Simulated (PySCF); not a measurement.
**SiHBr (SMILES [SiH]Br) at CCSD(T)/STO-3G**

Aim: the vertical ionisation energy of SiHBr at CCSD(T)/STO-3G, from 2 runs. 

The calculation is run with PySCF 2.14.0.

6 further runs of the same task are left out: 6 set aside as unsound or not needed.

## (1) Starting point

The species is SiHBr (3 atoms), meant as a singlet with charge 0. SMILES: `[SiH]Br`. The coordinates come from a PBE0-D4/def2-TZVP relaxation.

Bond lengths: Si1–Br2 2.245 Å, Si1–H3 1.527 Å. Angles: Br2–Si1–H3 94.0°.

## (2) The energy at CCSD(T)/STO-3G

File start.xyz:

```xyz
3
BrHSi
Si    -0.624700     0.521900    -0.296100
Br     1.340900     0.401500     0.781400
H     -0.727100    -0.988300    -0.498600
```

File input.py:

```python
from pyscf import gto, cc

mol = gto.M(
    atom='start.xyz',
    basis='sto-3g',
    verbose=3,
    max_memory=1860,
)

myscf = mol.RHF()
myscf.conv_tol = 1e-10
myscf.kernel()
if not myscf.converged:
    myscf = myscf.newton().run(myscf.mo_coeff, myscf.mo_occ)

mycc = cc.CCSD(myscf, frozen=14)
mycc.kernel()
e_t = mycc.ccsd_t()
e_tot = mycc.e_tot + e_t
print('Final energy', e_tot)
```

Run with:

```sh
$ OMP_NUM_THREADS=1 python input.py
```

Standard output:

```text
converged SCF energy = -2830.83146842985
E(CCSD) = -2830.884287771338  E_corr = -0.05281934148860241
CCSD(T) correction = -0.00122067305085185
Final energy -2830.885508444389
```

It took 0.89 s on 1 thread of Arm Neoverse V1, shared host; peak memory 0.12 GiB.

## (3) The doublet cation, same level

File calc.py:

```python
from pyscf import gto, cc

molecule = gto.M(
    atom=[
    ('Si', (-0.624700, 0.521900, -0.296100)),
    ('Br', (1.340900, 0.401500, 0.781400)),
    ('H', (-0.727100, -0.988300, -0.498600)),
],
    max_memory=1860,
    verbose=3,
    spin=1,
    basis='sto-3g',
    charge=1,
)

mf = molecule.UHF()
mf.conv_tol = 1e-10
mf.kernel()
if not mf.converged:
    mf = mf.newton().run(mf.mo_coeff, mf.mo_occ)

mycc = cc.CCSD(mf, frozen=14)
mycc.kernel()
e_t = mycc.ccsd_t()
energy = mycc.e_tot + e_t
print(f'total energy: {energy:.8f} hartree')
```

Run with:

```sh
$ OMP_NUM_THREADS=1 python calc.py
```

Standard output:

```text
converged SCF energy = -2830.59997599263  <S^2> = 0.77355766  2S+1 = 2.0234205
E(UCCSD) = -2830.663972913932  E_corr = -0.06399692130289605
UCCSD(T) correction = -0.00420194049673111
total energy: -2830.66817485 hartree
```

Wall time 1.1 s (1 thread of Arm Neoverse V1, shared host); peak memory 0.12 GiB.

## (4) What came out

Level: CCSD(T)/STO-3G, 14 core orbitals frozen.

| quantity | value |
| --- | --- |
| singlet SiHBr: total energy | -2830.88551 Eh |
| singlet SiHBr: dipole moment (Hartree–Fock density) | 2.52 D |
| singlet SiHBr: HOMO energy (Hartree–Fock orbitals) | -6.62 eV |
| singlet SiHBr: LUMO energy (Hartree–Fock orbitals) | 4.96 eV |
| singlet SiHBr: HOMO–LUMO gap (Hartree–Fock orbitals) | 11.58 eV |
| singlet SiHBr: correlation energy (14 core orbitals frozen) | -54.0 mEh |
| singlet SiHBr: (T) correction | -1.22 mEh |
| singlet SiHBr: T1 diagnostic | 0.010 |
| doublet cation: total energy | -2830.66817 Eh |
| doublet cation: HOMO energy (Hartree–Fock orbitals) (highest over α and β) | -15.22 eV |
| doublet cation: LUMO energy (Hartree–Fock orbitals) (lowest over α and β) | -5.88 eV |
| doublet cation: correlation energy (14 core orbitals frozen) | -68.2 mEh |
| doublet cation: (T) correction | -4.20 mEh |
| doublet cation: ⟨S²⟩ of the reference determinant | 0.774 |
| doublet cation: T1 diagnostic | 0.036 |
| vertical ionisation energy (to the doublet cation) | 5.914 eV |

Removing an electron at fixed nuclei costs 5.91 eV (136 kcal/mol). In a minimal basis such a difference can be off by several eV, whatever the method. The triples (singlet SiHBr) make up 2.3 % of the correlation energy. The triples (doublet cation) make up 6.2 % of the correlation energy.
